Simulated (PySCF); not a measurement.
**C5H4FNO: runs on many settings**

Aim: see how C5H4FNO (`N#C[C@H](F)OC1C=C1`) answers to the choice of functional, basis, grid and SCF options.

The runs use PySCF 2.14.0, with density-fitted response routines of our own; the level of theory stands in each step. All values are computed, except where a source is named. Atoms count from 0, in the outputs and in this text.

**1. The starting structure**

12 atoms, charge 0, multiplicity 1; geometry from: GFN2-xTB.

Bonds of the start (Å): N0–C1 1.14, C1–C2 1.46, C2–F3 1.39, C2–O4 1.37, O4–C5 1.43, C5–C6 1.49, C6–C7 1.30, C7–C5 1.48, C2–H8 1.11, C5–H9 1.09, C6–H10 1.06, C7–H11 1.06.

**2. Nuclear shieldings: PBE0/pcSseg-1**

The job: settings as JSON, then the geometry in Å.

```
{"job": {"kind": "nmr", "xc": "PBE0", "basis": "pcSseg-1"}, "charge": 0, "multiplicity": 1}
N     -3.602240    -0.774963    -0.728557
C     -2.563069    -0.639188    -0.279380
C     -1.230902    -0.480747     0.303998
F     -1.286885     0.509670     1.278728
O     -0.337049    -0.155993    -0.676818
C      1.028393    -0.215797    -0.270557
C      1.612470     0.908219     0.515389
C      1.930759     0.860078    -0.747537
H     -0.958128    -1.406672     0.852864
H      1.354107    -1.246237    -0.137330
H      1.636149     1.382356     1.465035
H      2.417593     1.258588    -1.601861
```

Level: GIAO PBE0/pcSseg-1 NMR shielding, non-relativistic, gas phase.

On the command line:

```
> OMP_NUM_THREADS=1 python probes_run.py task.json out
```

The driver reads the jobs from task.json and runs them one after another.

Output:

```text
coarse grid: 11144 points
cycle   1  E = -421.9205773938  dE =  1.459e+00  |g| = 8.182e-01  |ddm| = 3.267e+00
cycle   2  E = -421.6605428515  dE =  2.600e-01  |g| = 1.432e+00  |ddm| = 1.458e+00
cycle   3  E = -422.0338661750  dE = -3.733e-01  |g| = 2.558e-01  |ddm| = 1.011e+00
cycle   4  E = -422.0461035836  dE = -1.224e-02  |g| = 8.021e-02  |ddm| = 1.976e-01
cycle   5  E = -422.0473340846  dE = -1.231e-03  |g| = 1.701e-02  |ddm| = 6.166e-02
cycle   6  E = -422.0473906904  dE = -5.661e-05  |g| = 5.290e-03  |ddm| = 1.849e-02
cycle   7  E = -422.0473960514  dE = -5.361e-06  |g| = 1.792e-03  |ddm| = 5.449e-03
final grid: 111336 points
cycle   8  E = -422.1124696663  dE = -2.832e-05  |g| = 1.086e-02  |ddm| = 2.660e-02
cycle   9  E = -422.1124443822  dE =  2.528e-05  |g| = 1.628e-02  |ddm| = 1.749e-02
cycle  10  E = -422.1124907218  dE = -4.634e-05  |g| = 1.535e-03  |ddm| = 1.077e-02
cycle  11  E = -422.1124912166  dE = -4.948e-07  |g| = 4.840e-04  |ddm| = 1.424e-03
cycle  12  E = -422.1124912515  dE = -3.492e-08  |g| = 2.366e-04  |ddm| = 4.379e-04
cycle  13  E = -422.1124912619  dE = -1.035e-08  |g| = 8.038e-05  |ddm| = 1.836e-04
cycle  14  E = -422.1124912631  dE = -1.222e-09  |g| = 1.796e-05  |ddm| = 5.924e-05
cycle  15  E = -422.1124912632  dE = -6.617e-11  |g| = 6.545e-06  |ddm| = 1.770e-05
converged SCF energy = -422.1124912632

GIAO shielding tensors (ppm)
atom      isotropic    diamagn.    paramagn.     s11        s22        s33       span
  0 N      -41.812     338.408    -380.220   -205.617   -197.418    277.599    483.216
  1 C       69.267     260.655    -191.388    -45.483    -42.101    295.386    340.869
  2 C       85.741     235.387    -149.646     52.114     91.465    113.643     61.529
  3 F      318.032     473.947    -155.915    210.975    354.396    388.726    177.751
  4 O      190.161     398.959    -208.798    149.022    169.196    252.267    103.245
  5 C      133.693     235.753    -102.060     77.194     85.661    238.225    161.031
  6 C       53.981     253.795    -199.814    -80.186     55.621    186.509    266.695
  7 C       61.578     257.794    -196.216    -72.553     70.318    186.968    259.521
  8 H       25.574      26.730      -1.156     23.941     24.368     28.412      4.471
  9 H       27.609      27.737      -0.127     21.969     25.772     35.087     13.117
 10 H       23.859      31.430      -7.571     20.681     24.424     26.471      5.790
 11 H       24.039      32.238      -8.199     21.159     24.803     26.156      4.997
```

Run time: 17 s. Hardware: 1 thread of Arm Neoverse V2, shared host; peak memory 0.72 GiB.

The references, computed at this level on geometries of the same kind, shield at (ppm): ¹H TMS 31.72, ¹³C TMS 186.9, ¹⁹F CFCl3 170.9, ¹⁵N NH3 267.7, ¹⁷O H2O 336.1. Their shielding less the atom's gives the shift. The references are single molecules in the gas phase, so shifts against H2O, NH3, PH3, H3PO4 or CFCl3 are not on the usual liquid scales and can be off by tens of ppm.

```csv
atoms,environment,σ (ppm),δ (ppm),δ scaled to CDCl3
C6,alkene CH,54.0,132.9,127.8
C7,alkene CH,61.6,125.3,120.4
C1,nitrile carbon,69.3,117.7,112.9
C2,"sp3 CH bonded to F and O, α to a nitrile",85.7,101.2,96.8
C5,three-membered-ring carbon,133.7,53.2,50.0
H10,hydrogen on an alkene CH,23.86,7.86,7.51
H11,hydrogen on an alkene CH,24.04,7.68,7.34
H8,"hydrogen on an sp3 CH bonded to F and O, α to a nitrile",25.57,6.14,5.90
H9,hydrogen on a three-membered-ring carbon,27.61,4.11,3.98
N0,nitrile nitrogen,-41.8,309.5,–
F3,fluorine on an sp3 carbon,318.0,-147.1,–
O4,ether oxygen,190.2,145.9,–
```

The scaled column applies a straight-line fit of computed shieldings to shifts measured in CDCl3; 19F shifts take a fit of their own (root-mean-square error 0.16 ppm for H, 1.9 ppm for C).

The run also stored atomic charges by several schemes (e):

| atoms | Mulliken | IAO | Hirshfeld | ESP fit |
| --- | --- | --- | --- | --- |
| N0 | -0.23 | -0.19 | -0.19 | -0.39 |
| C1 | 0.07 | 0.13 | 0.08 | 0.29 |
| C2 | 0.51 | 0.33 | 0.15 | 0.33 |
| F3 | -0.32 | -0.32 | -0.11 | -0.21 |
| O4 | -0.47 | -0.37 | -0.14 | -0.28 |
| C5 | 0.07 | 0.05 | 0.01 | 0.02 |
| C6 | -0.04 | -0.14 | -0.04 | -0.16 |
| C7 | -0.04 | -0.13 | -0.03 | -0.17 |

Mayer bond orders: N0–C1 3.05, C1–C2 0.94, C2–F3 0.91, C2–O4 1.05, O4–C5 0.85, C5–C6 0.97, C6–C7 1.66, C7–C5 0.99.

Ring of atoms C5, C6, C7: NICS(0) -29.4, NICS(1) -9.2, NICS(1)zz -18.4 ppm (means of both faces; NICS(1) differs between them: -7.6 and -10.8).

The two faces differ (NICS(1)zz -13.9 and -22.8 ppm, in the same order).

In rings of three or four atoms NICS is ruled by the nearby σ bonds, so it says little on aromaticity.

**3. Ultraviolet spectrum: PBE0/def2-SVPD**

Settings changed since step 2:

```diff
@@ -1,2 +1,2 @@
-{"job": {"kind": "nmr", "xc": "PBE0", "basis": "pcSseg-1"}, "charge": 0, "multiplicity": 1}
+{"job": {"kind": "uv", "xc": "PBE0", "basis": "def2-SVPD", "nstates": 6, "ntriplets": 2}, "charge": 0, "multiplicity": 1}
 N     -3.602240    -0.774963    -0.728557
```

With the program's defaults for keys left out, this is: TDDFT PBE0/def2-SVPD, vertical, gas phase, core orbitals frozen in the response.

Output:

```text
coarse grid: 11144 points
cycle   1  E = -421.6799665809  dE =  1.393e+00  |g| = 7.728e-01  |ddm| = 5.327e+00
cycle   2  E = -421.4293089290  dE =  2.507e-01  |g| = 1.371e+00  |ddm| = 2.233e+00
cycle   3  E = -421.7870358469  dE = -3.577e-01  |g| = 2.398e-01  |ddm| = 1.481e+00
cycle   4  E = -421.7981022662  dE = -1.107e-02  |g| = 7.646e-02  |ddm| = 2.954e-01
cycle   5  E = -421.7992448957  dE = -1.143e-03  |g| = 1.735e-02  |ddm| = 9.220e-02
cycle   6  E = -421.7993072535  dE = -6.236e-05  |g| = 5.105e-03  |ddm| = 3.182e-02
cycle   7  E = -421.7993124777  dE = -5.224e-06  |g| = 1.772e-03  |ddm| = 8.171e-03
final grid: 111336 points
cycle   8  E = -421.8636359889  dE = -2.566e-05  |g| = 9.931e-03  |ddm| = 7.711e-02
cycle   9  E = -421.8636134475  dE =  2.254e-05  |g| = 1.496e-02  |ddm| = 2.618e-02
cycle  10  E = -421.8636549772  dE = -4.153e-05  |g| = 1.487e-03  |ddm| = 1.559e-02
cycle  11  E = -421.8636554691  dE = -4.918e-07  |g| = 4.415e-04  |ddm| = 2.137e-03
cycle  12  E = -421.8636555006  dE = -3.151e-08  |g| = 2.098e-04  |ddm| = 6.524e-04
cycle  13  E = -421.8636555088  dE = -8.227e-09  |g| = 7.422e-05  |ddm| = 2.573e-04
cycle  14  E = -421.8636555099  dE = -1.087e-09  |g| = 1.725e-05  |ddm| = 8.777e-05
cycle  15  E = -421.8636555100  dE = -6.105e-11  |g| = 5.811e-06  |ddm| = 3.210e-05
converged SCF energy = -421.8636555100

Static polarisability (au): isotropic 63.682, principal 50.913 58.587 81.545

Singlet excitations
state   eV       nm        f      main configurations
  1   6.3428    195.5   0.00159   H-1->L 0.88
  2   6.9479    178.4   0.03057   H->L 0.48, H-2->L 0.33, H-1->L 0.09
  3   7.4439    166.6   0.03203   H-2->L 0.36, H->L 0.28, H->L+1 0.19
  4   7.4641    166.1   0.02068   H->L+1 0.48, H-1->L+1 0.16, H-2->L 0.14
  5   7.6156    162.8   0.00689   H-1->L+1 0.79, H->L+1 0.12
  6   7.6465    162.1   0.00356   H-2->L+1 0.34, H->L+1 0.16, H-4->L+1 0.15

Triplet excitations (Tamm-Dancoff, eV): 4.5961 5.9038
```

Wall time 32 s (1 thread of Arm Neoverse V2, shared host); peak memory 0.81 GiB.

Frontier orbitals and where they lie:

| orbital | eV | atoms |
| --- | --- | --- |
| HOMO−3 | -10.27 | N0 44 %, C1 34 %, C2 6 % |
| HOMO−2 | -9.50 | O4 40 %, C7 12 %, C5 12 % |
| HOMO−1 | -8.88 | O4 28 %, C5 25 %, C6 21 % |
| HOMO | -8.70 | C7 32 %, C6 30 %, C5 13 % |
| LUMO | -0.74 | C6 38 %, C7 36 %, H10 7 % |
| LUMO+1 | -0.19 | N0 31 %, C1 27 %, C2 15 % |
| LUMO+2 | 0.15 | N0 30 %, C1 27 %, C2 14 % |

With each of the 6 states as a Gaussian band of 0.4 eV half-width at 1/e, the curve within the window shown has maxima at 167 nm (ε 2,800) L/(mol cm). Beyond the last state computed it falls off for lack of states. The curve at chosen wavelengths:

| nm | ε (L/mol/cm) |
| --- | --- |
| 156 | 688 |
| 158 | 1130 |
| 161 | 1898 |
| 163 | 2346 |
| 165 | 2642 |
| 168 | 2740 |
| 170 | 2620 |
| 173 | 2313 |
| 175 | 2088 |
| 177 | 1865 |
| 180 | 1525 |
| 182 | 1290 |
| 184 | 1054 |
| 187 | 727 |
| 189 | 545 |
| 191 | 398 |
| 194 | 243 |
| 196 | 175 |
| 198 | 127 |
| 201 | 81 |
| 203 | 60 |
| 206 | 39 |
| 208 | 29 |
| 210 | 21 |
| 213 | 12 |
| 215 | 8 |

Ground-state properties from the same run:

```
           property  computed
  dipole moment (D)      4.86
polarisability (Å³)      9.44
 HOMO–LUMO gap (eV)      7.97
      −ε(HOMO) (eV)      8.70
```

**4. Excited states and response: PBE/ANO-RCC-VDZP**

Settings changed since step 3:

```diff
@@ -1,2 +1,2 @@
-{"job": {"kind": "uv", "xc": "PBE0", "basis": "def2-SVPD", "nstates": 6, "ntriplets": 2}, "charge": 0, "multiplicity": 1}
+{"job": {"kind": "uv", "xc": "PBE", "basis": "ANO-RCC-VDZP", "nstates": 12, "ntriplets": 0, "tda": true}, "charge": 0, "multiplicity": 1}
 N     -3.602240    -0.774963    -0.728557
```

Level: TDA PBE/ANO-RCC-VDZP, vertical, gas phase, core orbitals frozen in the response.

Output:

```text
coarse grid: 11144 points
cycle   1  E = -422.1302276828  dE =  1.299e+00  |g| = 8.381e-01  |ddm| = 5.170e+00
cycle   2  E = -421.5315386810  dE =  5.987e-01  |g| = 1.913e+00  |ddm| = 2.215e+00
cycle   3  E = -422.2334151009  dE = -7.019e-01  |g| = 4.303e-01  |ddm| = 1.736e+00
cycle   4  E = -422.2709208854  dE = -3.751e-02  |g| = 1.410e-01  |ddm| = 4.466e-01
cycle   5  E = -422.2747304524  dE = -3.810e-03  |g| = 4.801e-02  |ddm| = 1.502e-01
cycle   6  E = -422.2751748774  dE = -4.444e-04  |g| = 1.834e-02  |ddm| = 5.298e-02
cycle   7  E = -422.2752418972  dE = -6.702e-05  |g| = 5.176e-03  |ddm| = 2.002e-02
cycle   8  E = -422.2752472223  dE = -5.325e-06  |g| = 1.635e-03  |ddm| = 5.848e-03
final grid: 111336 points
cycle   9  E = -422.2741798859  dE = -2.243e-05  |g| = 1.670e-02  |ddm| = 5.018e-02
cycle  10  E = -422.2740255104  dE =  1.544e-04  |g| = 3.255e-02  |ddm| = 3.844e-02
cycle  11  E = -422.2742341490  dE = -2.086e-04  |g| = 4.603e-03  |ddm| = 2.728e-02
cycle  12  E = -422.2742387008  dE = -4.552e-06  |g| = 1.904e-03  |ddm| = 5.410e-03
cycle  13  E = -422.2742394218  dE = -7.210e-07  |g| = 5.409e-04  |ddm| = 1.843e-03
cycle  14  E = -422.2742394751  dE = -5.325e-08  |g| = 2.156e-04  |ddm| = 5.698e-04
cycle  15  E = -422.2742394854  dE = -1.030e-08  |g| = 4.364e-05  |ddm| = 2.166e-04
cycle  16  E = -422.2742394857  dE = -3.715e-10  |g| = 2.222e-05  |ddm| = 6.049e-05
converged SCF energy = -422.2742394857

Static polarisability (au): isotropic 58.726, principal 44.051 53.367 78.759

Singlet excitations
state   eV       nm        f      main configurations
  1   5.8042    213.6   0.00057   H->L 0.85, H-1->L 0.12
  2   6.2411    198.7   0.00086   H-2->L 0.46, H->L+1 0.17, H-1->L 0.16
  3   6.2816    197.4   0.01099   H->L+1 0.45, H-2->L 0.24, H-1->L+1 0.22
  4   6.3376    195.6   0.00622   H-1->L+1 0.61, H->L+1 0.32
  5   6.5379    189.6   0.00673   H->L+2 0.97
  6   6.6862    185.4   0.03678   H-1->L+2 0.90
  7   6.8989    179.7   0.03626   H-2->L+1 0.86
  8   7.0417    176.1   0.00148   H-3->L 0.90
  9   7.1146    174.3   0.00231   H-4->L 0.88
 10   7.1313    173.9   0.01205   H-5->L 0.54, H-1->L 0.12, H-4->L 0.10
 11   7.2043    172.1   0.03281   H-2->L+2 0.85
 12   7.2491    171.0   0.00386   H->L+3 0.94
```

Wall time 54 s (1 thread of Arm Neoverse V2, shared host).

In short: HOMO -7.22 eV, LUMO -1.55 eV; lowest singlet 5.80 eV.

[end of part 1 of 2]
